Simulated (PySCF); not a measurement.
# C8H8B−: a tour of settings, part 2 of 2

PySCF 2.14.0. Atoms count from 0.

## Step 4: Spin-spin couplings: OPBE/def2-SVP

What the job is given:

```
{"job": {"kind": "j", "xc": "OPBE", "basis": "def2-SVP", "scf": {"conv": 1e-08}}, "charge": -1, "multiplicity": 1}
C      3.839838     0.143322    -0.060070
C      2.389186     0.089321     0.033105
C      1.184754     0.044703     0.110325
C     -0.218553    -0.007642     0.201389
C     -0.886432    -1.231209     0.023826
C     -2.254464    -1.330567     0.100446
B     -3.096093    -0.113302     0.384478
C     -2.316440     1.163128     0.566926
C     -0.946104     1.164213     0.469978
H      4.275792    -0.831869     0.177237
H      4.243872     0.878895     0.642513
H      4.159860     0.423965    -1.069747
H     -0.266675    -2.109036    -0.180482
H     -2.670148    -2.332549    -0.055194
H     -4.292574    -0.157368     0.458699
H     -2.781281     2.132156     0.780686
H     -0.371537     2.085870     0.599254
```

Method: OPBE/def2-SVP indirect spin-spin coupling, non-relativistic, gas phase.

Standard output:

```text
final grid: 143848 points
cycle   1  E = -333.9294223722  dE =  1.034e+00  |g| = 7.341e-01  |ddm| = 5.005e+00
cycle   2  E = -333.6093128635  dE =  3.201e-01  |g| = 1.231e+00  |ddm| = 3.558e+00
cycle   3  E = -334.0771495836  dE = -4.678e-01  |g| = 3.474e-01  |ddm| = 2.730e+00
cycle   4  E = -334.1143656864  dE = -3.722e-02  |g| = 1.060e-01  |ddm| = 5.824e-01
cycle   5  E = -334.1158022509  dE = -1.437e-03  |g| = 7.681e-02  |ddm| = 1.596e-01
cycle   6  E = -334.1171434430  dE = -1.341e-03  |g| = 2.904e-02  |ddm| = 1.073e-01
cycle   7  E = -334.1173833117  dE = -2.399e-04  |g| = 6.029e-03  |ddm| = 4.082e-02
cycle   8  E = -334.1173933816  dE = -1.007e-05  |g| = 1.282e-03  |ddm| = 8.022e-03
cycle   9  E = -334.1173937715  dE = -3.899e-07  |g| = 6.747e-04  |ddm| = 2.178e-03
cycle  10  E = -334.1173938891  dE = -1.176e-07  |g| = 8.040e-05  |ddm| = 7.301e-04
cycle  11  E = -334.1173938908  dE = -1.691e-09  |g| = 3.461e-05  |ddm| = 1.269e-04
converged SCF energy = -334.1173938908

Indirect spin-spin couplings (Hz)
  i      j    bonds     total        FC       PSO       DSO        SD
  0 C    6 B    6     -0.607    -0.589     0.028    -0.045    -0.001
  0 C    9 H    1    151.906   150.339     0.960     0.607         -
  0 C   10 H    1    152.090   150.527     0.957     0.607         -
  0 C   11 H    1    152.885   151.338     0.940     0.607         -
  0 C   12 H    5      0.228     0.263     0.018    -0.054         -
  0 C   14 H    7      0.242     0.290     0.080    -0.128         -
  0 C   16 H    5      0.228     0.263     0.019    -0.054         -
  1 C    6 B    5      2.123     1.770     0.095    -0.067     0.325
  1 C    9 H    2    -16.506   -16.390     0.050    -0.166         -
  1 C   10 H    2    -16.468   -16.350     0.050    -0.167         -
  1 C   11 H    2    -16.301   -16.180     0.054    -0.175         -
  1 C   12 H    4     -0.769    -0.584    -0.153    -0.032         -
  1 C   13 H    5      0.554     0.587     0.175    -0.209         -
  1 C   14 H    6     -0.878    -0.807     0.118    -0.189         -
  1 C   15 H    5      0.555     0.589     0.175    -0.209         -
  1 C   16 H    4     -0.769    -0.585    -0.153    -0.032         -
  2 C    6 B    4     -2.751    -2.715     0.081    -0.066    -0.051
  2 C    9 H    3      6.536     6.495     0.411    -0.370         -
  2 C   10 H    3      6.471     6.432     0.409    -0.370         -
  2 C   11 H    3      6.156     6.127     0.399    -0.371         -
  2 C   12 H    3      5.523     5.398    -0.083     0.207         -
  2 C   13 H    4      0.855     0.897     0.210    -0.252         -
  2 C   14 H    5      0.989     1.044     0.165    -0.220         -
  2 C   15 H    4      0.854     0.896     0.210    -0.252         -
  2 C   16 H    3      5.509     5.384    -0.083     0.208         -
  3 C    6 B    3     17.114    16.176     0.241     0.018     0.679
  3 C    9 H    4     -2.222    -2.126     0.072    -0.167         -
  3 C   10 H    4     -2.240    -2.146     0.072    -0.167         -
  3 C   11 H    4     -2.336    -2.246     0.075    -0.166         -
  3 C   12 H    2     -0.200     0.709    -0.763    -0.145         -
  3 C   13 H    3     10.100    10.411     0.108    -0.419         -
  3 C   14 H    4     -1.397    -1.316     0.173    -0.253         -
  3 C   15 H    3     10.097    10.408     0.108    -0.419         -
  3 C   16 H    2     -0.197     0.712    -0.763    -0.146         -
  4 C    6 B    2     -3.778    -3.729     0.126    -0.017    -0.158
  4 C    9 H    5      2.532     2.604    -0.014    -0.058         -
  4 C   10 H    5      2.242     2.313     0.088    -0.158         -
  4 C   11 H    5      1.312     1.383     0.045    -0.116         -
  4 C   12 H    1    185.172   183.951     0.212     1.009         -
  4 C   13 H    2     -4.988    -3.616    -1.096    -0.277         -
  4 C   14 H    3      7.019     7.162     0.189    -0.333         -
  4 C   15 H    4     -1.668    -1.544     0.265    -0.389         -
  4 C   16 H    3      6.149     6.438     0.177    -0.466         -
  5 C    6 B    1    126.476   128.826    -2.981     0.243     0.389
  5 C   11 H    6     -0.859    -0.805     0.080    -0.135         -
  5 C   12 H    2     -4.765    -3.441    -0.941    -0.383         -
  5 C   13 H    1    170.262   168.839     0.584     0.840         -
  5 C   14 H    2     -0.912    -0.198    -0.605    -0.109         -
  5 C   15 H    3      7.412     7.575     0.223    -0.386         -
  5 C   16 H    4     -1.841    -1.715     0.276    -0.401         -
  6 B    7 C    1    126.553   128.903    -2.982     0.243     0.389
  6 B    8 C    2     -3.770    -3.721     0.126    -0.017    -0.158
  6 B    9 H    7      0.226     0.299     0.097    -0.160    -0.011
  6 B   10 H    7      0.389     0.463     0.097    -0.159    -0.011
  6 B   11 H    7      1.168     1.239     0.096    -0.158    -0.009
  6 B   12 H    3      6.409     6.691     0.339    -0.584    -0.036
  6 B   13 H    2     -3.084    -2.270    -0.398    -0.422     0.006
  6 B   14 H    1    160.069   159.862    -1.075     0.922     0.359
  6 B   15 H    2     -3.087    -2.272    -0.398    -0.422     0.006
  6 B   16 H    3      6.408     6.690     0.339    -0.584    -0.036
  7 C   11 H    6     -0.855    -0.801     0.077    -0.132         -
  7 C   12 H    4     -1.840    -1.715     0.275    -0.401         -
  7 C   13 H    3      7.404     7.567     0.223    -0.386         -
  7 C   14 H    2     -0.887    -0.174    -0.604    -0.109         -
  7 C   15 H    1    170.286   168.863     0.583     0.840         -
  7 C   16 H    2     -4.776    -3.451    -0.941    -0.383         -
  8 C    9 H    5      2.447     2.518     0.092    -0.163         -
  8 C   10 H    5      2.323     2.395    -0.009    -0.063         -
  8 C   11 H    5      1.323     1.395     0.035    -0.107         -
  8 C   12 H    3      6.157     6.445     0.177    -0.466         -
  8 C   13 H    4     -1.669    -1.545     0.265    -0.389         -
  8 C   14 H    3      7.022     7.165     0.189    -0.333         -
  8 C   15 H    2     -4.989    -3.616    -1.096    -0.277         -
  8 C   16 H    1    185.202   183.982     0.211     1.009         -
  9 H   10 H    2    -14.303   -13.821     2.261    -2.743         -
  9 H   11 H    2    -13.942   -13.460     2.254    -2.735         -
  9 H   12 H    6     -0.187    -0.194    -0.171     0.178         -
  9 H   14 H    8     -0.320    -0.151     0.292    -0.461         -
  9 H   16 H    6     -0.423    -0.198     0.389    -0.615         -
 10 H   11 H    2    -13.869   -13.388     2.252    -2.733         -
 10 H   12 H    6     -0.458    -0.242     0.367    -0.583         -
 10 H   14 H    8     -0.398    -0.229     0.292    -0.460         -
 10 H   16 H    6     -0.242    -0.238    -0.141     0.137         -
 11 H   12 H    6     -0.570    -0.442     0.156    -0.284         -
 11 H   14 H    8     -0.767    -0.599     0.290    -0.458         -
 11 H   16 H    6     -0.549    -0.442     0.106    -0.213         -
 12 H   13 H    3      7.558     7.801    -0.036    -0.208         -
 12 H   15 H    5     -0.180     0.404     1.123    -1.707         -
 12 H   16 H    4      0.549     1.150     1.211    -1.812         -
 13 H   14 H    3      4.155     4.350     0.227    -0.422         -
 13 H   15 H    4      0.628     1.208     1.053    -1.633         -
 13 H   16 H    5     -0.182     0.402     1.123    -1.707         -
 14 H   15 H    3      4.162     4.358     0.228    -0.423         -
 15 H   16 H    3      7.550     7.794    -0.036    -0.208         -
```

It took 67 s on 1 thread, shared host.

This basis has no tight s functions, so the Fermi-contact terms are rough.

A choice of the couplings up to four bonds, sorted by the number of bonds, with means over like pairs; isotopes 11B, 13C, 1H:

| pair | bonds | J (Hz) | Fermi contact (Hz) | dihedral (°) |
| --- | --- | --- | --- | --- |
| C4–H12 | 1 | 185.2 | 184.0 | – |
| C5–H13 | 1 | 170.3 | 168.9 | – |
| B6–H14 | 1 | 160.1 | 159.9 | – |
| C0–H9 | 1 | 152.3 | 150.7 | – |
| C5–B6 | 1 | 126.5 | 128.9 | – |
| C1–H9 | 2 | -16.4 | -16.3 | – |
| H9–H10 | 2 | -14.0 | -13.6 | – |
| C4–H13 | 2 | -5.0 | -3.6 | – |
| C5–H12 | 2 | -4.8 | -3.4 | – |
| C4–B6 | 2 | -3.8 | -3.7 | – |
| B6–H13 | 2 | -3.1 | -2.3 | – |
| C3–B6 | 3 | 17.1 | 16.2 | – |
| C3–H13 | 3 | 10.1 | 10.4 | 180 |
| H12–H13 | 3 | 7.6 | 7.8 | 0 |
| C5–H15 | 3 | 7.4 | 7.6 | -180 |
| C4–H14 | 3 | 7.0 | 7.2 | 180 |
| B6–H12 | 3 | 6.4 | 6.7 | 180 |
| C2–H9 | 3 | 6.4 | 6.4 | – |
| C4–H16 | 3 | 6.2 | 6.4 | 180 |
| C2–H12 | 3 | 5.5 | 5.4 | 0 |
| C2–B6 | 4 | -2.8 | -2.7 | – |
| C3–H9 | 4 | -2.3 | -2.2 | – |
| C5–H16 | 4 | -1.8 | -1.7 | – |
| C4–H15 | 4 | -1.7 | -1.5 | – |
| C3–H14 | 4 | -1.4 | -1.3 | – |

The spin-dipole term was solved for some atoms only; pairs without it lack that part.

The response was solved for the nuclei of B, H alone, so couplings that need other nuclei can be missing.

Quadrupole couplings from the field gradients of the same density:

| atom | isotope | eQq/h (MHz) | η |
| --- | --- | --- | --- |
| B6 | 11B | 2.549 | 0.27 |

## Step 5: NMR shieldings: PBE0/6-31G*

Same as in step 4 but for these lines:

```diff
@@ -1,2 +1,2 @@
-{"job": {"kind": "j", "xc": "OPBE", "basis": "def2-SVP", "scf": {"conv": 1e-08}}, "charge": -1, "multiplicity": 1}
+{"job": {"kind": "nmr", "xc": "PBE0", "basis": "6-31G*", "pop": false}, "charge": -1, "multiplicity": 1}
 C      3.839838     0.143322    -0.060070
```

Method: GIAO PBE0/6-31G* NMR shielding, non-relativistic, gas phase.

Standard output:

```text
coarse grid: 14736 points
cycle   1  E = -334.0061090104  dE =  1.430e+00  |g| = 6.548e-01  |ddm| = 4.738e+00
cycle   2  E = -333.9655697321  dE =  4.054e-02  |g| = 7.681e-01  |ddm| = 2.623e+00
cycle   3  E = -334.1386888335  dE = -1.731e-01  |g| = 1.664e-01  |ddm| = 1.559e+00
cycle   4  E = -334.1463165235  dE = -7.628e-03  |g| = 4.793e-02  |ddm| = 2.663e-01
cycle   5  E = -334.1467214031  dE = -4.049e-04  |g| = 2.840e-02  |ddm| = 8.332e-02
cycle   6  E = -334.1469114539  dE = -1.901e-04  |g| = 7.765e-03  |ddm| = 3.478e-02
cycle   7  E = -334.1469275668  dE = -1.611e-05  |g| = 1.990e-03  |ddm| = 1.179e-02
cycle   8  E = -334.1469286435  dE = -1.077e-06  |g| = 2.423e-04  |ddm| = 2.355e-03
final grid: 143848 points
cycle   9  E = -334.0701707238  dE = -3.270e-05  |g| = 7.857e-03  |ddm| = 7.357e-02
cycle  10  E = -334.0701688330  dE =  1.891e-06  |g| = 8.506e-03  |ddm| = 2.301e-02
cycle  11  E = -334.0701886338  dE = -1.980e-05  |g| = 1.198e-03  |ddm| = 1.315e-02
cycle  12  E = -334.0701889745  dE = -3.406e-07  |g| = 4.753e-04  |ddm| = 1.731e-03
cycle  13  E = -334.0701890288  dE = -5.431e-08  |g| = 1.313e-04  |ddm| = 5.781e-04
cycle  14  E = -334.0701890331  dE = -4.301e-09  |g| = 2.794e-05  |ddm| = 1.495e-04
cycle  15  E = -334.0701890333  dE = -1.626e-10  |g| = 1.175e-05  |ddm| = 3.886e-05
converged SCF energy = -334.0701890333

GIAO shielding tensors (ppm)
atom      isotropic    diamagn.    paramagn.     s11        s22        s33       span
  0 C      187.238     255.345     -68.108    180.498    182.299    198.916     18.418
  1 C      130.526     269.423    -138.896     65.587     98.162    227.830    162.243
  2 C      106.075     253.350    -147.275     19.250     30.448    268.528    249.278
  3 C      103.802     261.550    -157.748     33.058    101.757    176.591    143.533
  4 C       66.705     258.662    -191.957    -33.926     66.800    167.239    201.165
  5 C       75.172     249.845    -174.673    -35.608     70.712    190.413    226.021
  6 B       87.890     204.223    -116.333     41.611     74.955    147.102    105.491
  7 C       75.194     249.749    -174.554    -35.578     70.727    190.434    226.012
  8 C       66.662     258.409    -191.747    -33.989     66.799    167.176    201.166
  9 H       30.504      30.876      -0.372     25.819     29.278     36.417     10.598
 10 H       30.479      30.709      -0.230     25.771     29.220     36.445     10.674
 11 H       30.362      31.138      -0.776     25.555     28.946     36.584     11.029
 12 H       25.126      33.010      -7.883     21.415     24.411     29.554      8.139
 13 H       25.742      29.404      -3.661     23.599     24.656     28.971      5.372
 14 H       27.078      30.120      -3.042     25.936     26.381     28.917      2.980
 15 H       25.743      29.270      -3.526     23.602     24.656     28.972      5.370
 16 H       25.127      32.799      -7.671     21.421     24.408     29.553      8.132
```

It took 48 s on 1 thread, shared host.

The references, computed at this level on geometries of the same kind, shield at (ppm): 1H TMS 32.41, 13C TMS 196.4, 11B BF3·OEt2 111.5. Their shielding less the atom's gives the shift. The references are single molecules in the gas phase. Atoms listed in one row are averaged.

| atoms | environment | σ (ppm) | δ (ppm) |
| --- | --- | --- | --- |
| C4, C8 | aromatic CH | 66.7 | 129.7 |
| C5, C7 | aromatic CH | 75.2 | 121.2 |
| C3 | substituted aromatic carbon | 103.8 | 92.6 |
| C2 | alkyne carbon | 106.1 | 90.3 |
| C1 | alkyne carbon | 130.5 | 65.9 |
| C0 | propargylic methyl carbon | 187.2 | 9.2 |
| H12, H16 | hydrogen on an aromatic CH | 25.13 | 7.29 |
| H13, H15 | hydrogen on an aromatic CH | 25.74 | 6.67 |
| H14 | hydrogen on a boron bonded to 2 C, in a 6-membered ring | 27.08 | 5.33 |
| H9, H10, H11 | hydrogen on a propargylic methyl carbon | 30.45 | 1.96 |
| B6 | boron bonded to 2 C, H, in a 6-membered ring | 87.9 | 23.6 |

Ring of atoms C3, C4, C5, B6, C7, C8: NICS(0) -8.1, NICS(1) -9.1, NICS(1)zz -23.5 ppm (means of both faces).

## Step 6: Results

The summary covers parts 1 to 2.

```
                                                             quantity                                            value
                        largest coupling of the table (OPBE/def2-SVP)                         1J(C,H) C4–H12, 185.2 Hz
13C shifts against TMS (PBE0/6-31G*, means over atoms taken as alike)          129.7, 121.2, 92.6, 90.3, 65.9, 9.2 ppm
 1H shifts against TMS (PBE0/6-31G*, means over atoms taken as alike)                       7.29, 6.67, 5.33, 1.96 ppm
                            11B shifts against BF3·OEt2 (PBE0/6-31G*)                                         23.6 ppm
                                        property runs in this session  4, of which 0 failed and 2 gave unsound results
```

**Reading.** Of the pairs tabulated at OPBE/def2-SVP, C4–H12 (mean over like pairs) couples most strongly (185.2 Hz; Fermi contact 184.0 Hz). At PBE0/6-31G*: The largest span, 249 ppm, is at C2, where the paramagnetic term is -147 ppm. NICS(1)zz of -24 ppm above the planar ring from C3 marks a diatropic (aromatic) ring current. Couplings from bases without tight functions are rough. At OPBE/def2-SVP the HOMO lies above zero (+0.14 eV), as often for anions in the gas phase: self-interaction error lifts it, or the electron is held by the finite basis alone; counter-ions and solvent are missing.
